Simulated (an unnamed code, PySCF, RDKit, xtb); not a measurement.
# CH6BSb: a search for the lowest isomer, part 3 of 3

Task: start from the formula CH6BSb, draw up candidate structures, narrow them down in stages, and characterise the one that lies lowest at 298.15 K.

xtb, the unnamed code and PySCF; isolated molecules. The steps go on from the part before.

## Step 13: Density, orbitals and dipole (PBE0/def2-TZVPD)

input.yaml

```yaml
crystal:
  periodic: [false, false, false]
  atoms:
    - {symbol: C, position_ang: [-1.321672, 1.366111, 0.410955]}
    - {symbol: B, position_ang: [-1.127112, -0.067245, -0.162612]}
    - {symbol: Sb, position_ang: [-1.098694, -0.540592, -2.350904]}
    - {symbol: H, position_ang: [-1.568250, 2.161571, -0.307129]}
    - {symbol: H, position_ang: [-2.030014, 1.390807, 1.257271]}
    - {symbol: H, position_ang: [-0.340359, 1.624159, 0.861826]}
    - {symbol: H, position_ang: [-1.044147, -1.009755, 0.594573]}
    - {symbol: H, position_ang: [0.283208, -1.545936, -2.249136]}
    - {symbol: H, position_ang: [-0.189502, 0.848024, -2.779773]}
basis:
  gaussian: {orbitals: def2-TZVPD}
hamiltonian: {xc: pbe0}
output: {forces: true, orbitals: {seedname: orbitals}}
```

On the command line:

```bash
$ dft run input.yaml --threads 2 --pin off --max-ram 4350MiB --events-out events.jsonl --progress --plain --runs-dir runs
```

Output, cut to the lines that bear on the results:

```text
Warning: RAYON_NUM_THREADS=2 ignored (pool sized by the plan → 2); use --threads N
Functional definition: PBE0
  name "PBE0"
[...]
1128 factors; their error is unknown
[...]
mean field -8346.40667704 eV, -306.7247879838 hartree, gradient 3.5e-5 eV, S^2 0.000000; 0 other end points of the search recorded, 0 dependent functions left out
[...]
reference -8346.40671477 eV, -306.7247893703 hartree; 20, 20 occupied and 164, 164 virtual orbitals, 1128 factors
[...]
Atom 4 at    -2.030014     1.390807     1.257271 Å, force     0.168053    -0.006117    -0.228274 eV/Å
Atom 5 at    -0.340359     1.624159     0.861826 Å, force    -0.218268    -0.039798    -0.103609 eV/Å
Atom 6 at    -1.044147    -1.009755     0.594573 Å, force    -0.014584     0.237291    -0.177793 eV/Å
Atom 7 at     0.283208    -1.545936    -2.249136 Å, force    -0.096649     0.059376    -0.012240 eV/Å
Atom 8 at    -0.189502     0.848024    -2.779773 Å, force    -0.068952    -0.094123     0.017501 eV/Å
Dipole moment:    -0.042019     0.141207     0.189423 e Å
```

Wall time 3.9 s (2 threads of Arm Neoverse V2, shared host).

## Step 14: Frequencies after a tight-binding relaxation (GFN2-xTB)

start.xyz

```xyz
9
c012a
C     -1.321672     1.366111     0.410955
B     -1.127112    -0.067245    -0.162612
Sb    -1.098694    -0.540592    -2.350904
H     -1.568250     2.161571    -0.307129
H     -2.030014     1.390807     1.257271
H     -0.340359     1.624159     0.861826
H     -1.044147    -1.009755     0.594573
H      0.283208    -1.545936    -2.249136
H     -0.189502     0.848024    -2.779773
```

On the command line:

```bash
$ xtb start.xyz --gfn 2 --ohess tight
```

Output, cut to the lines that bear on the results:

```text
[...]
         ::                     SUMMARY                     ::
         :::::::::::::::::::::::::::::::::::::::::::::::::::::
         :: total energy              -8.592326031923 Eh    ::
         :: gradient norm              0.000188256155 Eh/a0 ::
         :: HOMO-LUMO gap              2.468256992679 eV    ::
         ::.................................................::
         :: SCC energy                -8.679325218314 Eh    ::
         :: -> isotropic ES            0.022719549355 Eh    ::
         :: -> anisotropic ES          0.002338257308 Eh    ::
         :: -> anisotropic XC          0.002047256124 Eh    ::
         :: -> dispersion             -0.004515701752 Eh    ::
         :: repulsion energy           0.086999186391 Eh    ::
         :: add. restraining           0.000000000000 Eh    ::
         :: total charge              -0.000000000000 e     ::
         :::::::::::::::::::::::::::::::::::::::::::::::::::::
[...]
          | TOTAL ENERGY               -8.592326031928 Eh   |
          | TOTAL ENTHALPY             -8.525848947720 Eh   |
          | TOTAL FREE ENERGY          -8.563227680421 Eh   |
          | GRADIENT NORM               0.000188267271 Eh/α |
[...]
```

## Step 15: Electronic excitations (TD-B3LYP/def2-SVPD)

An in-house driver calls PySCF's response routines at TD-B3LYP/def2-SVPD; it has no typed input.

Output:

```text
coarse grid: 33224 points
cycle   1  E = -305.1227210734  dE = -2.406e+01  |g| = 2.663e+00  |ddm| = 1.590e+01
cycle   2  E = -303.9749256888  dE =  1.148e+00  |g| = 3.129e+00  |ddm| = 1.476e+01
cycle   3  E = -306.6457873421  dE = -2.671e+00  |g| = 6.238e-01  |ddm| = 4.575e+00
cycle   4  E = -306.6771100128  dE = -3.132e-02  |g| = 6.153e-01  |ddm| = 1.709e+00
cycle   5  E = -306.8245753582  dE = -1.475e-01  |g| = 3.901e-02  |ddm| = 8.540e-01
cycle   6  E = -306.8249520519  dE = -3.767e-04  |g| = 2.648e-02  |ddm| = 1.264e-01
cycle   7  E = -306.8252168196  dE = -2.648e-04  |g| = 4.427e-03  |ddm| = 4.551e-02
cycle   8  E = -306.8252244104  dE = -7.591e-06  |g| = 1.123e-03  |ddm| = 7.998e-03
final grid: 68696 points
cycle   9  E = -306.8252344982  dE = -2.964e-08  |g| = 1.310e-03  |ddm| = 4.443e-03
cycle  10  E = -306.8252342228  dE =  2.754e-07  |g| = 1.649e-03  |ddm| = 2.959e-03
cycle  11  E = -306.8252349667  dE = -7.439e-07  |g| = 8.548e-05  |ddm| = 1.670e-03
cycle  12  E = -306.8252349696  dE = -2.903e-09  |g| = 2.228e-05  |ddm| = 1.642e-04
cycle  13  E = -306.8252349698  dE = -2.019e-10  |g| = 5.500e-06  |ddm| = 4.026e-05
converged SCF energy = -306.8252349698

Static polarisability (au): isotropic 76.449, principal 64.245 69.752 95.352

Singlet excitations
state   eV       nm        f      main configurations
  1   3.8809    319.5   0.03090   H->L 0.93
  2   5.2886    234.4   0.03355   H-1->L 0.91
  3   5.4965    225.6   0.02603   H->L+1 0.93
  4   5.7526    215.5   0.06443   H->L+2 0.94
  5   5.9342    208.9   0.00454   H-2->L 0.82, H-3->L 0.15
  6   6.5351    189.7   0.31903   H->L+3 0.83
  7   6.7000    185.1   0.01943   H->L+4 0.41, H-3->L 0.38
  8   6.7041    184.9   0.00993   H->L+4 0.51, H-3->L 0.39

Triplet excitations (Tamm-Dancoff, eV): 3.1593 4.7148 4.8651
```

The roots found:

```csv
excited state,energy (eV),strength
1,3.881,0.0309
2,5.289,0.0336
3,5.497,0.0260
4,5.753,0.0644
5,5.934,0.0045
6,6.535,0.3190
7,6.700,0.0194
8,6.704,0.0099
```

## Step 16: The cation at the same geometry (PBE0/def2-TZVPD)

input.yaml, as its differences from that of step 13:

```diff
@@ -14,3 +14,4 @@
   gaussian: {orbitals: def2-TZVPD}
+total_charge: 1
+magnetization: {spin_polarized: true, initial_magnetization: 1}
 hamiltonian: {xc: pbe0}
-output: {forces: true, orbitals: {seedname: orbitals}}
```

On the command line:

```bash
$ dft run input.yaml --threads 2 --pin off --max-ram 4350MiB --events-out events.jsonl --progress --plain --runs-dir runs
```

Output, cut to the lines that bear on the results:

```text
Warning: RAYON_NUM_THREADS=2 ignored (pool sized by the plan → 2); use --threads N
Functional definition: PBE0
  name "PBE0"
[...]
1128 factors; their error is unknown
[...]
mean field -8337.57836900 eV, -306.4003536472 hartree, gradient 4.8e-5 eV, S^2 0.757546; 0 other end points of the search recorded, 0 dependent functions left out
reference -8337.57840439 eV, -306.4003549477 hartree; 20, 19 occupied and 164, 165 virtual orbitals, 1128 factors
Total energy: -8337.57840439 eV, -306.4003549477 hartree
```

It took 5.1 s on 2 threads of Arm Neoverse V2, shared host.

Difference from the parent: 8.83 eV.

## Step 17: The anion at the same geometry (PBE0/def2-TZVPD)

input.yaml, as its differences from that of step 16:

```diff
@@ -13,5 +13,11 @@
 basis:
-  gaussian: {orbitals: def2-TZVPD}
-total_charge: 1
-magnetization: {spin_polarized: true, initial_magnetization: 1}
-hamiltonian: {xc: pbe0}
+  gaussian:
+    orbitals: def2-TZVPD
+total_charge: -1
+magnetization:
+  spin_polarized: true
+  initial_magnetization: 1
+hamiltonian:
+  xc: pbe0
+scf:
+  lower_state_search: "off"
```

On the command line:

```bash
$ dft run input.yaml --threads 2 --pin off --max-ram 4350MiB --events-out events.jsonl --progress --plain --runs-dir runs
```

Output, cut to the lines that bear on the results:

```text
Warning: RAYON_NUM_THREADS=2 ignored (pool sized by the plan → 2); use --threads N
Functional definition: PBE0
  name "PBE0"
[...]
1128 factors; their error is unknown
[...]
mean field -8346.45756842 eV, -306.7266582073 hartree, gradient 3.1e-6 eV, S^2 0.756528; 0 other end points of the search recorded, 0 dependent functions left out
reference -8346.45762157 eV, -306.7266601607 hartree; 21, 20 occupied and 163, 164 virtual orbitals, 1128 factors
Total energy: -8346.45762157 eV, -306.7266601607 hartree
Checks for a lower state left out: stability, starts, cluster_reference, orbital_swaps, neighbouring_geometries, increment
```

Wall time 3.6 s (2 threads of Arm Neoverse V2, shared host).

Parent less the species with the added electron: 0.05 eV.

## Step 18: The triplet at the same geometry (PBE0/def2-TZVPD)

input.yaml

```yaml
crystal:
  periodic: [false, false, false]
  atoms:
    - symbol: C
      position_ang: [-1.321672, 1.366111, 0.410955]
    - symbol: B
      position_ang: [-1.127112, -0.067245, -0.162612]
    - symbol: Sb
      position_ang: [-1.098694, -0.540592, -2.350904]
    - symbol: H
      position_ang: [-1.568250, 2.161571, -0.307129]
    - symbol: H
      position_ang: [-2.030014, 1.390807, 1.257271]
    - symbol: H
      position_ang: [-0.340359, 1.624159, 0.861826]
    - symbol: H
      position_ang: [-1.044147, -1.009755, 0.594573]
    - symbol: H
      position_ang: [0.283208, -1.545936, -2.249136]
    - symbol: H
      position_ang: [-0.189502, 0.848024, -2.779773]
basis:
  gaussian:
    orbitals: def2-TZVPD
magnetization:
  spin_polarized: true
  initial_magnetization: 2
hamiltonian:
  xc: pbe0
```

On the command line:

```bash
$ dft run input.yaml --threads 2 --pin off --max-ram 4350MiB --events-out events.jsonl --progress --plain --runs-dir runs
```

Output, cut to the lines that bear on the results:

```text
Warning: RAYON_NUM_THREADS=2 ignored (pool sized by the plan → 2); use --threads N
Functional definition: PBE0
  name "PBE0"
[...]
1128 factors; their error is unknown
[...]
mean field -8343.24273093 eV, -306.6085151086 hartree, gradient 8.1e-5 eV, S^2 2.010541; 0 other end points of the search recorded, 0 dependent functions left out
reference -8343.24277222 eV, -306.6085166260 hartree; 21, 19 occupied and 163, 165 virtual orbitals, 1128 factors
Total energy: -8343.24277222 eV, -306.6085166260 hartree
```

It took 5.4 s on 2 threads of Arm Neoverse V2, shared host.

It lies 3.16 eV above the singlet.

## Step 19: Stability of the closed-shell solution (PBE0/def2-SVP)

geometry.xyz

```xyz
9

C     -1.321672     1.366111     0.410955
B     -1.127112    -0.067245    -0.162612
Sb    -1.098694    -0.540592    -2.350904
H     -1.568250     2.161571    -0.307129
H     -2.030014     1.390807     1.257271
H     -0.340359     1.624159     0.861826
H     -1.044147    -1.009755     0.594573
H      0.283208    -1.545936    -2.249136
H     -0.189502     0.848024    -2.779773
```

calc.py

```python
# C[BH][SbH2]
from pyscf import gto, dft

system = gto.Mole()
system.atom = 'geometry.xyz'
system.basis = 'def2-svp'
system.verbose = 3
system.max_memory = 3100
system.charge = 0
system.ecp = {'Sb': 'def2-svp'}
system.build()

mf = dft.RKS(system, xc='pbe0')
mf = mf.density_fit(auxbasis='def2-universal-jkfit')
mf.max_cycle = 100
mf.grids.level = 3
mf.kernel()
if not mf.converged:
    mf = mf.newton().run(mf.mo_coeff, mf.mo_occ)

e_final = mf.e_tot
print('E(%s) = %.9f' % ('PBE0', e_final))
mo_i, mo_e, stable_i, stable_e = mf.stability(internal=True, external=True, return_status=True)
print('stable: internal', stable_i, 'external', stable_e)
```

On the command line:

```bash
$ OMP_NUM_THREADS=2 python calc.py
```

Output:

```text
converged SCF energy = -306.646541368669
E(PBE0) = -306.646541369
<class 'pyscf.df.df_jk.DFRKS'> wavefunction is stable in the internal stability analysis
<class 'pyscf.df.df_jk.DFRKS'> wavefunction is stable in the real -> complex stability analysis
<class 'pyscf.df.df_jk.DFRKS'> wavefunction is stable in the RHF/RKS -> UHF/UKS stability analysis
stable: internal True external True
```

## Step 20: Results

The summary covers parts 1 to 3.

| quantity | value |
| --- | --- |
| lowest structure found | C[BH][SbH2], singlet, C1 |
| next finalist | B[CH2][SbH2], singlet, 0.2 kcal/mol higher in G |
| share at equilibrium, among the finalists | 59.0 % |
| funnel | 20 starts, 14 minima at GFN2-xTB, 9 screening runs, 1 rescued, 5 relaxed, 3 ranked |
| harmonic wavenumbers, lowest and highest (r2SCAN-D4/def2-SVP) | 97 and 3140 cm⁻¹ |
| rotational constants, same geometry | 0.915, 0.08561, 0.08148 cm⁻¹ |
| dipole moment (PBE0/def2-TZVPD) | 1.15 D |
| HOMO energy (PBE0/def2-TZVPD) | -6.83 eV |
| LUMO energy (PBE0/def2-TZVPD) | -1.64 eV |
| HOMO–LUMO gap (PBE0/def2-TZVPD) | 5.19 eV |
| lowest excitation (TD-B3LYP/def2-SVPD) | 3.88 eV (f = 0.031) |
| lowest triplet excitation, same level, Tamm-Dancoff | 3.16 eV |
| vertical ionisation energy | 8.83 eV |
| vertical electron affinity | 0.05 eV |
| vertical triplet less singlet | +3.16 eV |

What this shows: The lowest structure found is `C[BH][SbH2]`. Its margin of 0.2 kcal/mol is inside the likely error of CCSD(T)/def2-TZVP with harmonic terms (about 2 kcal/mol), so the order of the first two is not settled. The thermal terms turn the order: in electronic energy alone `B[CH2][SbH2]` is lowest. With modes this soft, harmonic terms can't settle so small a difference. r2SCAN-D4/def2-SVP, r2SCAN-D4/def2-SVP, relaxed and HF/def2-TZVP already put its bonding pattern lowest among the structures in one piece; MP2/def2-TZVP favours the singlet B[CH2][SbH2]. Spin-orbit coupling, which matters for elements this heavy, is left out. One minimum inside the window was never screened. Lowest found is not proven lowest: the search is finite, and each finalist counts with one conformer. Patterns outside the rules of the enumeration were met only by chance.
